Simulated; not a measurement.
# InBi (h-MgO (five-fold) type): maximally localised Wannier functions

Computed with an electronic-structure code (plane waves, PAW, unless a step's input says otherwise).

## (1) The system as given

It takes space group P6_3/mmc (No. 194, hexagonal). The conventional cell has a = 5.206 Å, b = 5.206 Å, c = 6.311 Å, α = 90.00°, β = 90.00°, γ = 120.00°. In (site symmetry -6m2) is surrounded by 5 Bi at 3.01 to 3.16 Å. Bi (site symmetry -6m2) has 5 In at 3.01 to 3.16 Å as nearest neighbours.

Coordinates:

```xyz
4
Lattice="5.2058 0.0000 0.0000 -2.6029 4.5084 0.0000 0.0000 0.0000 6.3110" Properties=species:S:1:pos:R:3 pbc="T T T"
In    0.0000    3.0056    1.5778
In    2.6029    1.5028    4.7333
Bi    2.6029    1.5028    1.5778
Bi    0.0000    3.0056    4.7333
```

Cell and atoms come from an earlier r2SCAN relaxation.

## (2) PBE, cation s and anion p, disentangled, 6×6×4

Input file input.yaml:

```yaml
crystal:
  lattice:
    - [5.2058142268, 0.0, 0.0]
    - [-2.6029071134, 4.5083673678, 0.0]
    - [0.0, 0.0, 6.3110042725]
  atoms:
    - { symbol: In, position: [0.3333333333, 0.6666666667, 0.25] }
    - { symbol: In, position: [0.6666666667, 0.3333333333, 0.75] }
    - { symbol: Bi, position: [0.6666666667, 0.3333333333, 0.25] }
    - { symbol: Bi, position: [0.3333333333, 0.6666666667, 0.75] }
kpoints:
  mp_grid: { grid: [6, 6, 4] }
  band_path:
    path:
      - [[0.0, 0.0, 0.0], [0.5, -4.017737399885e-17, -6.209704645764e-36], [0.3333333333333, 0.3333333333333, 7.170349297933e-36], [0.0, 0.0, 0.0], [3.560925792941e-52, -5.647412033167e-52, 0.5], [0.5, -4.017737399885e-17, 0.5], [0.3333333333333, 0.3333333333333, 0.5], [3.560925792941e-52, -5.647412033167e-52, 0.5]]
      - [[0.5, -4.017737399885e-17, 0.5], [0.5, -4.017737399885e-17, -6.209704645764e-36]]
      - [[0.3333333333333, 0.3333333333333, 0.5], [0.3333333333333, 0.3333333333333, 7.170349297933e-36]]
    npoints: 10
hamiltonian:
  xc: pbe
scf:
  occupations: { method: fermi_dirac, width: 0.02 }
  n_extra_bands: 8
output:
  forces: false
  stress: false
  eigenvalues: true
  wannier:
    kmesh: [6, 6, 4]
    projections: [{ species: In, l: s, shell: 5 }, { species: Bi, l: p, shell: 6 }]
    minimise: true
    write_hr: true
    conv_tol: 1.0e-08
    max_iter: 3000
    disentanglement: { window: [-1.9, 20.1], frozen_window: [1.1, 8.9] }
  write_density: true
  write_potential: true
  elf: true
  volumetric_format: npy
```

Started as:

```bash
dft run input.yaml --threads 4 --pin off --max-ram 3686MiB --backend cpu --events-out ev --progress --plain --runs-dir out
```

Q: Estimate wall time and peak memory on 4 threads of Arm Neoverse V2, shared host.

About 18 s, with a peak of 0.75 GiB.
